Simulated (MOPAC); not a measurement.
**PM6 run of CH3BF2S (methylthiodifluoroborane)**

What is the adiabatic ionisation energy of CH3BF2S (methylthiodifluoroborane) at PM6? 

Program for the calculation: MOPAC 23.2.5.

3 further runs of the same task are left out: 3 set aside as unsound or not needed.

## 1. Starting point

CH3BF2S has 8 atoms, charge 0, and is taken as a singlet. As SMILES, `CSB(F)F`. All atoms were displaced at random from a relaxed shape. The run starts from this shape.

Bond lengths: C1–S2 1.837 Å, S2–B3 1.775 Å, B3–F4 1.322 Å, B3–F5 1.314 Å, C1–H6 1.085 Å, C1–H7 1.079 Å, C1–H8 1.072 Å. Angles: C1–S2–B3 101.1°, S2–B3–F4 119.1°, S2–B3–F5 123.3°, F4–B3–F5 117.6°, S2–C1–H6 109.4°, S2–C1–H7 107.8°, S2–C1–H8 110.4°, H6–C1–H7 108.6°, H6–C1–H8 110.1°, H7–C1–H8 110.5°.

## 2. A geometry optimisation at PM6

mol.mop reads:

```
PM6 SINGLET EF GNORM=0.01 PRECISE DISP GRADIENTS CYCLES=300 AUX(PRECISION=6) THREADS=1
CH3BF2S, PM6

C     -0.817860 1     0.125539 1     0.924711 1
S      0.738474 1    -0.779836 1     0.562675 1
B      1.069372 1    -0.240058 1    -1.096100 1
F      2.132477 1    -0.711228 1    -1.724860 1
F      0.307595 1     0.613677 1    -1.742680 1
H     -0.643055 1     1.192239 1     0.832253 1
H     -1.095073 1    -0.091373 1     1.944241 1
H     -1.593912 1    -0.180609 1     0.250840 1
```

On the command line:

```
$ mopac mol.mop
```

mol.out:

```text
MOPAC v23.2.5
PM6 CALCULATION RESULTS
[...]
 *  GNORM      - EXIT WHEN GRADIENT NORM DROPS BELOW 0.010
[...]
           Empirical Formula: C H3 S B F2  =     8 atoms
      MOLECULAR POINT GROUP   :   Cs
[...]
 CYCLE:     1 TIME:   0.008 TIME LEFT:  2.00D  GRAD.:    38.907 HEAT: -196.0966
[...]
 CYCLE:    45 TIME:   0.004 TIME LEFT:  2.00D  GRAD.:     0.006 HEAT: -197.3228
[...]
     SCF FIELD WAS ACHIEVED
[...]
                              SUM =       -197.32283 KCAL/MOL = FINAL HEAT OF FORMATION
          TOTAL ENERGY            =      -1339.68480 EV
          ELECTRONIC ENERGY       =      -3315.14391 EV
          CORE-CORE REPULSION     =       1975.45911 EV
          COSMO AREA              =        114.60 SQUARE ANGSTROMS
          COSMO VOLUME            =        101.48 CUBIC ANGSTROMS
          GRADIENT NORM           =          0.00622          =       0.00220 PER ATOM
          IONIZATION POTENTIAL    =          9.635001 EV
          HOMO LUMO ENERGIES (EV) =         -9.635 -0.353
          NO. OF FILLED LEVELS    =         15
          MOLECULAR WEIGHT        =         95.9015         POINT GROUP:  Cs
[...]
                             CARTESIAN COORDINATES
   1    C       -0.808823650     0.117982410     0.963652273
   2    S        0.710681877    -0.767031640     0.569398726
   3    B        1.072747337    -0.247098886    -1.093718316
   4    F        2.133883206    -0.693177817    -1.738165008
   5    F        0.352431764     0.595001458    -1.814428457
   6    H       -0.680520733     1.207128207     0.930817027
   7    H       -1.100795750    -0.154754958     1.988892035
   8    H       -1.636994851    -0.152472297     0.296743488
           Empirical Formula: C H3 S B F2  =     8 atoms
      MOLECULAR POINT GROUP   :   Cs
[...]
              NET ATOMIC CHARGES AND DIPOLE CONTRIBUTIONS
  ATOM NO.   TYPE          CHARGE      No. of ELECS.   s-Pop       p-Pop       d-Pop
    1          C          -0.499783        4.4998     1.10055     3.39923
    2          S          -0.140908        6.1409     1.91976     4.09569     0.12545
    3          B           0.644187        2.3558     0.94035     1.41546
    4          F          -0.269028        7.2690     1.94773     5.32130
    5          F          -0.284372        7.2844     1.94807     5.33630
    6          H           0.181840        0.8182     0.81816
    7          H           0.186219        0.8138     0.81378
    8          H           0.181845        0.8182     0.81815
 DIPOLE           X         Y         Z       TOTAL
 POINT-CHG.    -1.468     0.337     1.493     2.120
 HYBRID        -0.350     0.198     0.103     0.416
 SUM           -1.818     0.535     1.596     2.478
[...]
 * JOB ENDED NORMALLY *
[...]
```

It took 0.26 s on 1 thread of AMD EPYC 7R43 (Zen 3), shared host.

The path in brief:

| step | energy from the first frame kept (eV) | largest force (eV/Å) |
| --- | --- | --- |
| 0 | 0.0000 | 1.1351 |
| 2 | -0.0369 | 0.3267 |
| 4 | -0.0447 | 0.2483 |
| 6 | -0.0474 | 0.2182 |
| 8 | -0.0493 | 0.1171 |
| 10 | -0.0515 | 0.0704 |
| 12 | -0.0524 | 0.0767 |
| 14 | -0.0530 | 0.0279 |
| 16 | -0.0531 | 0.0115 |
| 18 | -0.0531 | 0.0041 |
| 20 | -0.0532 | 0.0024 |
| 22 | -0.0532 | 0.0032 |
| 24 | -0.0532 | 0.0053 |
| 26 | -0.0532 | 0.0035 |
| 28 | -0.0532 | 0.0016 |
| 30 | -0.0532 | 0.0011 |
| 32 | -0.0532 | 0.0008 |
| 34 | -0.0532 | 0.0008 |
| 36 | -0.0532 | 0.0023 |
| 38 | -0.0532 | 0.0016 |
| 40 | -0.0532 | 0.0004 |
| 42 | -0.0532 | 0.0009 |
| 44 | -0.0532 | 0.0001 |

After the run. Bond lengths: C1–S2 1.802 Å, S2–B3 1.780 Å, B3–F4 1.319 Å, B3–F5 1.322 Å, C1–H6 1.097 Å, C1–H7 1.100 Å, C1–H8 1.097 Å. Angles: C1–S2–B3 103.4°, S2–B3–F4 121.4°, S2–B3–F5 125.8°, F4–B3–F5 112.8°, S2–C1–H6 112.5°, S2–C1–H7 107.8°, S2–C1–H8 112.5°, H6–C1–H7 107.8°, H6–C1–H8 108.3°, H7–C1–H8 107.8°.

## 3. The doublet cation: a structure relaxation at PM6

input.mop reads:

```
PM6 CHARGE=1 UHF DOUBLET CYCLES=300 GNORM=0.05 DISP AUX(PRECISION=6) THREADS=1
PM6 optimise

C -0.808824 1 0.117982 1 0.963652 1
S 0.710682 1 -0.767032 1 0.569399 1
B 1.072747 1 -0.247099 1 -1.093718 1
F 2.133883 1 -0.693178 1 -1.738165 1
F 0.352432 1 0.595001 1 -1.814428 1
H -0.680521 1 1.207128 1 0.930817 1
H -1.100796 1 -0.154755 1 1.988892 1
H -1.636995 1 -0.152472 1 0.296743 1
```

On the command line:

```
$ mopac input.mop
```

input.out:

```text
MOPAC v23.2.5
PM6 CALCULATION RESULTS
[...]
 *  GNORM      - EXIT WHEN GRADIENT NORM DROPS BELOW 0.050
[...]
           Empirical Formula: C H3 S B F2  =     8 atoms
      MOLECULAR POINT GROUP   :   Cs
[...]
 CYCLE:     1 TIME:   0.016 TIME LEFT:  2.00D  GRAD.:   105.375 HEAT:  17.62463
[...]
 CYCLE:    24 TIME:   0.008 TIME LEFT:  2.00D  GRAD.:     0.039 HEAT:  12.40273
[...]
     SCF FIELD WAS ACHIEVED
[...]
                              SUM =         12.40273 KCAL/MOL = FINAL HEAT OF FORMATION
          TOTAL ENERGY            =      -1330.59024 EV
          ELECTRONIC ENERGY       =      -3299.77719 EV
          CORE-CORE REPULSION     =       1969.18695 EV
          COSMO AREA              =        114.83 SQUARE ANGSTROMS
          COSMO VOLUME            =        101.44 CUBIC ANGSTROMS
          GRADIENT NORM           =          0.03926          =       0.01388 PER ATOM
          IONIZATION POTENTIAL    =         15.872543 EV
          ALPHA SOMO LUMO (EV)    =        -16.268 -6.334
          BETA  SOMO LUMO (EV)    =        -15.873 -8.469
          NO. OF ALPHA ELECTRONS  =         15
          NO. OF BETA  ELECTRONS  =         14
          MOLECULAR WEIGHT        =         95.9015         POINT GROUP:  Cs
[...]
                             CARTESIAN COORDINATES
   1    C       -0.763260630     0.079983384     0.986300027
   2    S        0.671384757    -0.744634204     0.565817646
   3    B        1.093787497    -0.223009886    -1.178272272
   4    F        2.167069031    -0.723673380    -1.704222907
   5    F        0.334564612     0.606173554    -1.828929798
   6    H       -0.717192510     1.199383672     0.977124627
   7    H       -1.110178323    -0.164258749     2.024265017
   8    H       -1.662010121    -0.125370027     0.349586790
           Empirical Formula: C H3 S B F2  =     8 atoms
      MOLECULAR POINT GROUP   :   Cs
[...]
              NET ATOMIC CHARGES AND DIPOLE CONTRIBUTIONS
  ATOM NO.   TYPE          CHARGE      No. of ELECS.   s-Pop       p-Pop       d-Pop
    1          C          -0.730553        4.7306     1.11234     3.61821
    2          S           0.595569        5.4044     1.88972     3.32282     0.19190
    3          B           0.738008        2.2620     0.91915     1.34284
    4          F          -0.200981        7.2010     1.94625     5.25473
    5          F          -0.222137        7.2221     1.94645     5.27568
    6          H           0.273817        0.7262     0.72618
    7          H           0.272354        0.7276     0.72765
    8          H           0.273923        0.7261     0.72608
 DIPOLE           X         Y         Z       TOTAL
 POINT-CHG.    -1.970    -0.618     4.299     4.770
 HYBRID        -0.642     0.317     0.301     0.777
 SUM           -2.612    -0.301     4.601     5.299
[...]
                    (S**2)  =    0.766264
[...]
 * JOB ENDED NORMALLY *
[...]
```

Run time: 0.18 s. Hardware: 1 thread of AMD EPYC 7R43 (Zen 3), shared host.

The path in brief:

| step | energy from the first frame kept (eV) | largest force (eV/Å) |
| --- | --- | --- |
| 0 | 0.0000 | 2.9951 |
| 1 | -0.1370 | 1.8857 |
| 2 | -0.2004 | 0.5088 |
| 3 | -0.2064 | 1.0609 |
| 4 | -0.2171 | 0.5744 |
| 5 | -0.2215 | 0.3078 |
| 6 | -0.2239 | 0.1133 |
| 7 | -0.2244 | 0.1117 |
| 8 | -0.2247 | 0.0960 |
| 9 | -0.2251 | 0.0537 |
| 10 | -0.2253 | 0.0279 |
| 11 | -0.2257 | 0.0528 |
| 12 | -0.2258 | 0.0391 |
| 13 | -0.2260 | 0.0225 |
| 14 | -0.2261 | 0.0231 |
| 15 | -0.2263 | 0.0194 |
| 16 | -0.2264 | 0.0114 |
| 17 | -0.2264 | 0.0159 |
| 18 | -0.2264 | 0.0061 |
| 19 | -0.2264 | 0.0027 |
| 20 | -0.2264 | 0.0022 |
| 21 | -0.2264 | 0.0056 |
| 22 | -0.2264 | 0.0015 |
| 23 | -0.2264 | 0.0008 |

After the run. Bond lengths: C1–S2 1.707 Å, S2–B3 1.869 Å, B3–F4 1.296 Å, B3–F5 1.299 Å, C1–H6 1.120 Å, C1–H7 1.121 Å, C1–H8 1.120 Å. Angles: C1–S2–B3 106.6°, S2–B3–F4 117.3°, S2–B3–F5 120.9°, F4–B3–F5 121.8°, S2–C1–H6 116.5°, S2–C1–H7 112.5°, S2–C1–H8 116.5°, H6–C1–H7 103.8°, H6–C1–H8 102.2°, H7–C1–H8 103.8°.

## 4. Summary of results

Level: PM6.

| quantity | value |
| --- | --- |
| run 1, PM6: total energy at the end | -49.23251 Eh |
| run 1, PM6: dipole moment | 2.48 D |
| run 1, PM6: HOMO energy | -9.63 eV |
| run 1, PM6: LUMO energy | -0.35 eV |
| run 1, PM6: HOMO–LUMO gap | 9.28 eV |
| run 1, PM6: heat of formation | -197.3 kcal/mol |
| doublet cation: total energy at the end | -48.89829 Eh |
| doublet cation: HOMO energy (over α and β) | -15.87 eV |
| doublet cation: LUMO energy (over α and β) | -8.47 eV |
| doublet cation: heat of formation | 12.4 kcal/mol |
| doublet cation: ⟨S²⟩ | 0.766 |
| adiabatic ionisation energy (to the doublet cation, no zero-point term) | 9.095 eV |

**Reading.** The adiabatic ionisation energy (to the doublet cation, no zero-point term) is 9.09 eV (210 kcal/mol). The optimisation (run 1, PM6) took 44 steps and changed the energy by -0.053 eV. The optimisation (doublet cation) took 23 steps and changed the energy by -0.226 eV.
